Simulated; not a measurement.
# 6 CH4 in a periodic box: molecular dynamics, part 2 of 3

The plan is to see how the packed molecules move, order and perhaps react. The start is relaxed first. Runs: 70 steps of 0.5 fs under a Langevin thermostat at 500 K; 90 steps of 0.5 fs under a Langevin thermostat at 500 K. The molecules were packed at random to 0.423 g/cm³.

DFT r2SCAN+D3(BJ), plane waves, PAW, scalar-relativistic, no spin polarisation. The steps go on from the part before.

## 6. The trajectory

The trajectory, every 6 steps (energies from step 0); msd is the mean square displacement from the start, the centre of mass held:

| time (fs) | T (K) | potential energy change (meV/atom) | msd H (Å²) | msd C (Å²) |
| --- | --- | --- | --- | --- |
| 0.0 | 483 | 0.0 | 0.000 | 0.000 |
| 3.0 | 294 | 25.2 | 0.007 | 0.001 |
| 6.0 | 269 | 26.9 | 0.016 | 0.004 |
| 9.0 | 299 | 27.1 | 0.023 | 0.008 |
| 12.0 | 411 | 12.5 | 0.033 | 0.013 |
| 15.0 | 355 | 20.1 | 0.053 | 0.018 |
| 18.0 | 274 | 31.1 | 0.075 | 0.025 |
| 21.0 | 389 | 24.7 | 0.097 | 0.034 |
| 24.0 | 411 | 27.5 | 0.124 | 0.044 |
| 27.0 | 481 | 23.7 | 0.156 | 0.057 |
| 30.0 | 409 | 28.6 | 0.193 | 0.071 |
| 33.0 | 440 | 21.1 | 0.231 | 0.089 |
| 35.0 | 323 | 32.7 | 0.262 | 0.101 |

time (fs), T (K) and a bar:
```
      0.0        483 ##############################
      1.5        398 ####################
      3.0        294 #######
      4.5        293 #######
      6.0        269 ####
      7.5        235 
      9.0        299 ########
     10.5        421 ######################
     12.0        411 #####################
     13.5        349 ##############
     15.0        355 ###############
     16.5        337 ############
     18.5        291 #######
     20.0        348 ##############
     21.5        416 ######################
     23.0        414 ######################
     24.5        423 #######################
     26.0        479 #############################
     27.5        469 ############################
     29.0        418 ######################
     30.5        443 #########################
     32.0        441 #########################
     33.5        409 #####################
     35.0        323 ###########
```

Pair distribution over the second half of the run:

| r (Å) | g H–H | g C–H | g C–C |
| --- | --- | --- | --- |
| 0.68 | 0.00 | 0.00 | 0.00 |
| 0.84 | 0.00 | 0.00 | 0.00 |
| 1.00 | 0.00 | 12.91 | 0.00 |
| 1.16 | 0.00 | 13.73 | 0.00 |
| 1.32 | 0.00 | 0.05 | 0.00 |
| 1.48 | 0.02 | 0.00 | 0.00 |
| 1.64 | 1.82 | 0.00 | 0.00 |
| 1.80 | 5.54 | 0.00 | 0.00 |
| 1.96 | 0.46 | 0.00 | 0.00 |
| 2.12 | 0.19 | 0.00 | 0.00 |
| 2.28 | 0.49 | 0.00 | 0.00 |
| 2.44 | 0.57 | 0.04 | 0.00 |
| 2.60 | 0.54 | 0.26 | 0.00 |
| 2.76 | 0.75 | 0.13 | 0.00 |
| 2.92 | 1.01 | 0.39 | 0.00 |
| 3.08 | 0.74 | 1.16 | 0.00 |
| 3.24 | 0.74 | 1.39 | 0.57 |
| 3.40 | 0.98 | 1.34 | 0.76 |
| 3.56 | 1.11 | 1.33 | 0.64 |

First peaks of g(r) (not always the tallest), and, where a minimum follows, the mean number of second-named atoms round a first-named one up to the next minimum:

| pair | peak (Å) | height | minimum (Å) | neighbours |
| --- | --- | --- | --- | --- |
| H–H | 1.80 | 5.5 | 2.04 | 3.0 |
| C–H | 1.08 | 24.7 | 1.40 | 4.0 |

## 7. Frames from the trajectory

Extended XYZ, with forces in eV/Å:

```xyz
30
Lattice="7.230 0.000 0.000 0.000 7.230 0.000 0.000 0.000 7.230" Properties=species:S:1:pos:R:3:forces:R:3 pbc="T T T" time_fs=11.5 T=419 dE=0.2902
C     2.316    1.713   -0.070    0.365   -0.641   -0.296
H     1.407    1.512    0.465   -0.391   -0.190    0.223
H     2.152    1.606   -1.135   -0.151    0.180   -0.129
H     3.080    0.978    0.193   -0.092    0.150    0.200
H     2.647    2.702    0.174    0.258    0.468   -0.032
C     3.113    4.143    2.704    0.633   -0.127   -1.106
H     2.927    3.140    2.368    0.201   -0.571    0.271
H     2.629    4.732    1.952   -0.218    0.753   -0.319
H     4.179    4.375    2.714   -0.209   -0.147    0.055
H     2.668    4.332    3.640   -0.439    0.148    1.107
C     3.780    0.408    3.718    1.042   -0.710    0.716
H     4.277    1.082    4.402   -0.097    0.352    0.100
H     3.249   -0.328    4.305    0.011   -0.319    0.106
H     4.573   -0.064    3.134   -0.310   -0.063   -0.073
H     3.074    0.902    3.113   -0.635    0.711   -0.831
C     6.146    4.964    5.015    0.003    1.457    0.340
H     5.187    5.502    5.200    0.668   -0.551   -0.122
H     6.943    5.752    4.950   -0.578   -0.799    0.279
H     6.115    4.462    4.068   -0.163   -0.215   -0.314
H     6.343    4.244    5.810    0.038    0.226   -0.076
C     6.865    6.164    1.323   -0.546   -0.169    0.906
H     7.528    6.314    2.192   -0.565   -0.095   -0.255
H     5.950    5.590    1.566    0.784   -0.069    0.096
H     7.438    5.683    0.559    0.145   -0.269   -0.548
H     6.472    7.103    0.979    0.224    0.591   -0.239
C     0.123    1.999    3.850    1.457   -0.923   -1.389
H    -0.430    2.079    4.747   -0.701    0.093    0.732
H    -0.257    2.618    3.034   -0.293   -0.285    0.181
H     0.230    0.929    3.529   -0.365    0.987    0.238
H     1.141    2.351    4.024   -0.076    0.027    0.178
30
Lattice="7.230 0.000 0.000 0.000 7.230 0.000 0.000 0.000 7.230" Properties=species:S:1:pos:R:3:forces:R:3 pbc="T T T" time_fs=23.5 T=405 dE=0.7972
C     2.389    1.685   -0.089   -1.528   -1.263   -1.222
H     1.506    1.633    0.541   -0.178   -0.044    0.037
H     2.068    1.572   -1.161    0.428    0.198    1.112
H     3.037    0.878    0.189    0.409   -0.431    0.040
H     2.851    2.600    0.097    0.854    1.530    0.048
C     3.169    4.225    2.691    2.315   -0.986   -3.209
H     3.021    3.138    2.575   -0.033    0.693   -0.726
H     2.746    4.897    1.934   -0.168   -0.690    0.049
H     4.260    4.431    2.710   -0.659   -0.218    0.108
H     2.782    4.426    3.585   -1.506    1.210    3.694
C     3.755    0.361    3.807    0.222    0.804   -0.285
H     4.202    0.981    4.599    0.233   -0.754   -0.230
H     3.138   -0.442    4.186    0.194   -0.141    0.137
H     4.442    0.052    3.008    0.140   -0.199    0.731
H     3.117    1.062    3.306   -0.737    0.264   -0.311
C     6.141    4.849    5.017   -1.576    0.289   -0.480
H     5.104    5.272    5.146    1.179   -0.250    0.029
H     6.872    5.643    4.951    0.121    0.209    0.351
H     6.133    4.351    4.046    0.033   -0.051    0.296
H     6.336    4.137    5.813    0.173    0.105   -0.029
C     6.894    6.214    1.342    0.836   -1.917    0.836
H     7.460    6.002    2.269   -0.121    0.258   -0.400
H     6.006    5.568    1.428   -0.037    0.842   -0.259
H     7.498    5.816    0.525   -0.057    0.222   -0.044
H     6.778    7.268    1.254   -0.603    0.587   -0.185
C     0.117    2.055    3.713   -0.315   -0.715   -0.562
H    -0.569    2.296    4.525    0.296   -0.394    0.192
H    -0.315    2.621    2.877    0.496   -0.033   -0.032
H     0.001    0.954    3.417    0.649    1.550    0.706
H     1.149    2.421    3.961   -1.062   -0.672   -0.391
30
Lattice="7.230 0.000 0.000 0.000 7.230 0.000 0.000 0.000 7.230" Properties=species:S:1:pos:R:3:forces:R:3 pbc="T T T" time_fs=35.0 T=323 dE=0.9808
C     2.412    1.689   -0.100   -0.158   -0.781   -1.418
H     1.626    1.797    0.631   -0.306    0.028   -0.001
H     2.041    1.571   -1.151   -0.132   -0.266    1.060
H     3.046    0.833    0.149   -0.093    0.224   -0.035
H     2.987    2.578   -0.177    0.681    0.777    0.415
C     3.248    4.287    2.724    0.168   -1.561   -4.614
H     3.080    3.206    2.506    0.540    0.798    0.445
H     2.592    4.783    1.970    0.864   -0.050    0.157
H     4.284    4.603    2.658   -0.127   -0.125   -0.156
H     2.828    4.561    3.579   -1.496    0.822    4.036
C     3.734    0.265    3.901    1.718   -1.730   -0.498
H     4.402    0.566    4.702   -0.488    0.699    0.222
H     3.167   -0.597    4.249    0.026    0.099   -0.064
H     4.479   -0.092    3.136   -0.984    0.202    0.392
H     3.076    0.975    3.459   -0.209    0.820    0.025
C     6.155    4.740    5.002   -0.384   -0.131    0.618
H     5.143    5.131    5.236    0.679   -0.437    0.108
H     6.832    5.580    4.979    0.229    0.360   -0.111
H     6.122    4.272    4.019    0.044    0.156    0.277
H     6.557    4.035    5.775   -0.687    0.541   -0.683
C     6.943    6.208    1.341   -0.372    0.588    0.569
H     7.412    5.775    2.242   -0.290   -0.065   -0.611
H     5.921    5.861    1.157    0.367   -0.332    0.080
H     7.552    6.131    0.458    0.275   -0.444   -0.257
H     6.845    7.274    1.521    0.013    0.184    0.110
C     0.092    2.064    3.475    1.542   -0.897    1.726
H    -0.639    2.468    4.246    1.099   -0.773   -1.270
H     0.035    2.573    2.499   -0.255   -0.507    0.419
H     0.085    0.933    3.465   -0.653    1.291   -0.519
H     1.169    2.186    3.868   -1.611    0.510   -0.421
```

Reading of run 1. Against a set 500 K the second half averages 404 K with a spread of 57 K (in equilibrium 30 atoms would scatter by about 75 K, over a far longer run); 26 meV/atom has gone into potential energy, and a thermostat that acts over some 50 fs has not made it up in 35 fs. Over the second half H atoms stand 0.4 Å (root mean square) from where they began, and the farthest move is 0.8 Å.

## 8. Run 2

90 steps of 0.5 fs under a Langevin thermostat at 500 K, starting from the last frame of an earlier run, with new velocities.

input.yaml

```yaml
accuracy: low
crystal:
  lattice:
    - [7.230427, 0.0, 0.0]
    - [0.0, 7.230427, 0.0]
    - [0.0, 0.0, 7.230427]
  atoms:
    - { symbol: C, position: [0.33353991, 0.23361164, -0.01383352] }
    - { symbol: H, position: [0.22493158, 0.2484757, 0.08725199] }
    - { symbol: H, position: [0.28232531, 0.2173273, -0.1591429] }
    - { symbol: H, position: [0.42125808, 0.11515371, 0.02065411] }
    - { symbol: H, position: [0.41316401, 0.35657731, -0.02443566] }
    - { symbol: C, position: [0.44918624, 0.5929003, 0.3767955] }
    - { symbol: H, position: [0.42595153, 0.44339178, 0.3465969] }
    - { symbol: H, position: [0.35852537, 0.66154046, 0.27251988] }
    - { symbol: H, position: [0.59244749, 0.63661206, 0.36760347] }
    - { symbol: H, position: [0.39113139, 0.63083843, 0.4949199] }
    - { symbol: C, position: [0.51648885, 0.03670007, 0.53945862] }
    - { symbol: H, position: [0.60877976, 0.07826376, 0.65037022] }
    - { symbol: H, position: [0.43793786, -0.08250027, 0.58761794] }
    - { symbol: H, position: [0.61944908, -0.01272401, 0.43371984] }
    - { symbol: H, position: [0.42536317, 0.13479199, 0.47845554] }
    - { symbol: C, position: [0.85132783, 0.6556204, 0.69180798] }
    - { symbol: H, position: [0.71123373, 0.70964283, 0.7241964] }
    - { symbol: H, position: [0.94486943, 0.7717953, 0.68857271] }
    - { symbol: H, position: [0.84671199, 0.59085084, 0.55588674] }
    - { symbol: H, position: [0.90692072, 0.55812485, 0.79866109] }
    - { symbol: C, position: [0.9602747, 0.85862218, 0.18543058] }
    - { symbol: H, position: [1.02505888, 0.79877029, 0.31005327] }
    - { symbol: H, position: [0.81897465, 0.81053889, 0.16007331] }
    - { symbol: H, position: [1.04442786, 0.84789056, 0.06332271] }
    - { symbol: H, position: [0.94674072, 1.00597181, 0.21035353] }
    - { symbol: C, position: [0.01271705, 0.28548342, 0.48068229] }
    - { symbol: H, position: [-0.08832877, 0.34129005, 0.58723806] }
    - { symbol: H, position: [0.00482227, 0.35580687, 0.3456501] }
    - { symbol: H, position: [0.01168176, 0.12905982, 0.47918582] }
    - { symbol: H, position: [0.16168881, 0.30232928, 0.53493838] }
basis:
  ecutwfc: 500.0
kpoints:
  mp_grid: { grid: [1, 1, 1] }
hamiltonian:
  xc: r2scan
  dispersion: d3bj
scf:
  occupations: { method: fermi_dirac, width: 0.02 }
  lower_state_search: "off"
md:
  timestep: 0.5
  n_steps: 90
  ensemble: nvt_langevin
  temperature: 500.0
  initial_velocities: maxwell_boltzmann
  seed: 445464
  friction: 0.02
```

Command:

```console
dft run input.yaml --threads 1 --pin off --max-ram 3072MiB --backend cpu --events-out ev --progress --plain --runs-dir out
```

What it wrote (excerpt; [...] marks lines left out):

```text
Warning: md: disabling space-group detection — thermal motion breaks the input geometry's symmetry, so no spatial operation reduces the k-mesh or symmetrises the density; time reversal is kept, so that k and −k are solved as one point where they differ and the mesh holds both, and exact [...]
Warning: the engine holds no damping parameters fitted to this dispersion correction and functional, so the run takes those fitted to r2scan beside the three-body term, which d3bj leaves out (hamiltonian.dispersion, under Limitations)
settings of this run that can trade accuracy for cost: accuracy: low. Do not mix this run's numbers with those of runs without the same settings; the input reference describes each key
[...]
Warning: RAYON_NUM_THREADS=1 ignored (pool sized by the plan → 1); use --threads N
[...]
Bands: 54, of which v1, the nominal top of the filled ones, is band 24 counted from 1 (23 counted from 0)
Symmetry: 1 space group operations
k-points: 1
[...]
SCF iter   1: F=-1899.616300 eV  HF=-1900.291432 eV  |F-HF|=6.75e-1  |Δ(HF+E_count)|=         —  Δρ=3.29e-3  dr2=3.81e-2  dr2_τ=1.53e0  ethr=1.77e-3  ⟨swp⟩=6.0  Hψ=273  notcnv=0  defer=17
[...]
md step     0: t =     0.00 fs  T =   483.3 K  F+E_penalty+E_count = -1899.63931613 eV  E_kin = 1.874270 eV  (9 SCF iters)
[...]
md step     1: t =     0.50 fs  T =   467.2 K  F+E_penalty+E_count = -1899.54503905 eV  E_kin = 1.811625 eV  (7 SCF iters)
[...]
SCF iter   1: F=-1899.471813 eV  HF=-1899.483501 eV  |F-HF|=1.17e-2  |Δ(HF+E_count)|=         —  Δρ=3.40e-3  dr2=2.54e-2  dr2_τ=4.30e-3  ethr=4.71e-5  ⟨swp⟩=3.0  Hψ=202  notcnv=0
[...]
```

## 9. More of the same log: dynamics from the last frame of the run before

The log, continued (excerpt; [...] marks lines left out):

```text
[...]
md step     2: t =     1.00 fs  T =   453.5 K  F+E_penalty+E_count = -1899.47884932 eV  E_kin = 1.758597 eV  (7 SCF iters)
[...]
md step    17: t =     8.50 fs  T =   393.2 K  F+E_penalty+E_count = -1899.34118372 eV  E_kin = 1.524638 eV  (5 SCF iters)
[...]
md step    32: t =    16.00 fs  T =   417.1 K  F+E_penalty+E_count = -1899.44581334 eV  E_kin = 1.617241 eV  (5 SCF iters)
[...]
  atom   6  C     -1.35803067    -0.95722425    -4.36769640
  atom   7  H     -0.24735284     1.57908508     1.31958207
  atom   8  H     -0.82549412    -0.11700050    -0.18063116
[...]
--- MD trajectory: 90 steps, t = 0.0 → 45.0 fs ---
  final state: T = 410.1 K   F+E_penalty+E_count = -1899.61223556 eV   E_kin = 1.590352 eV
settings of this run that can trade accuracy for cost: accuracy: low. Do not mix this run's numbers with those of runs without the same settings; the input reference describes each key
```

Run time: 16 min. Hardware: 1 thread of Arm Neoverse V2, shared host; peak memory 0.68 GiB.

## 10. The trajectory

The trajectory, every 4 steps (energies from step 0); msd is the mean square displacement from the start, the centre of mass held:

| time (fs) | T (K) | potential energy change (meV/atom) | msd H (Å²) | msd C (Å²) |
| --- | --- | --- | --- | --- |
| 0.0 | 483 | 0.0 | 0.000 | 0.000 |
| 2.0 | 441 | 8.1 | 0.005 | 0.000 |
| 4.0 | 406 | 11.0 | 0.015 | 0.001 |
| 6.0 | 449 | 4.3 | 0.027 | 0.002 |
| 8.0 | 376 | 11.2 | 0.039 | 0.004 |
| 10.0 | 515 | -3.4 | 0.049 | 0.006 |
| 12.0 | 506 | 0.5 | 0.065 | 0.009 |
| 14.0 | 491 | 3.5 | 0.088 | 0.013 |
| 16.0 | 417 | 6.5 | 0.112 | 0.016 |
| 18.0 | 421 | 4.3 | 0.133 | 0.019 |
| 20.0 | 432 | 9.5 | 0.156 | 0.021 |
| 22.0 | 410 | 2.0 | 0.180 | 0.025 |
| 24.0 | 427 | -5.8 | 0.209 | 0.029 |
| 26.0 | 390 | -1.9 | 0.243 | 0.034 |
| 28.0 | 411 | -2.0 | 0.275 | 0.039 |
| 30.0 | 368 | 4.2 | 0.302 | 0.045 |
| 32.0 | 468 | -6.1 | 0.329 | 0.051 |
| 34.0 | 455 | -2.2 | 0.359 | 0.059 |
| 36.0 | 416 | 1.4 | 0.396 | 0.066 |
| 38.0 | 461 | -4.3 | 0.435 | 0.073 |
| 40.0 | 405 | 4.3 | 0.471 | 0.077 |
| 42.0 | 356 | 6.1 | 0.500 | 0.081 |
| 44.0 | 411 | 2.0 | 0.532 | 0.085 |
| 45.0 | 410 | 0.9 | 0.553 | 0.088 |

time (fs), T (K) and a bar:
```
      0.0        483 ######################
      2.0        441 ##############
      4.0        406 #######
      6.0        449 ###############
      8.0        376 #
     10.0        515 ############################
     11.5        525 ##############################
     13.5        485 ######################
     15.5        420 ##########
     17.5        430 ############
     19.5        445 ###############
     21.5        449 ###############
     23.5        400 ######
     25.5        420 ##########
     27.5        420 ##########
     29.5        382 ###
     31.5        464 ##################
     33.5        458 #################
     35.0        420 ##########
     37.0        424 ##########
     39.0        454 ################
     41.0        369 
     43.0        400 ######
     45.0        410 ########
```

Pair distribution over the second half of the run:

| r (Å) | g H–H | g C–H | g C–C |
| --- | --- | --- | --- |
| 0.68 | 0.00 | 0.00 | 0.00 |
| 0.84 | 0.00 | 0.00 | 0.00 |
| 1.00 | 0.00 | 11.70 | 0.00 |
| 1.16 | 0.00 | 14.56 | 0.00 |
| 1.32 | 0.00 | 0.09 | 0.00 |
| 1.48 | 0.00 | 0.00 | 0.00 |
| 1.64 | 1.82 | 0.00 | 0.00 |
| 1.80 | 5.29 | 0.00 | 0.00 |
| 1.96 | 0.84 | 0.00 | 0.00 |
| 2.12 | 0.19 | 0.00 | 0.00 |
| 2.28 | 0.22 | 0.00 | 0.00 |
| 2.44 | 0.55 | 0.08 | 0.00 |
| 2.60 | 0.83 | 0.30 | 0.00 |
| 2.76 | 0.80 | 0.28 | 0.00 |
| 2.92 | 0.82 | 0.39 | 0.00 |
| 3.08 | 0.81 | 0.98 | 0.00 |
| 3.24 | 0.74 | 1.44 | 0.00 |
| 3.40 | 0.82 | 1.41 | 1.05 |
| 3.56 | 1.04 | 1.26 | 2.18 |

First peaks of g(r) (not always the tallest), and, where a minimum follows, the mean number of second-named atoms round a first-named one up to the next minimum:

| pair | peak (Å) | height | minimum (Å) | neighbours |
| --- | --- | --- | --- | --- |
| H–H | 1.80 | 5.3 | 2.12 | 3.2 |
| C–H | 1.08 | 23.2 | 1.40 | 4.0 |

(Continued in part 3 of 3.)
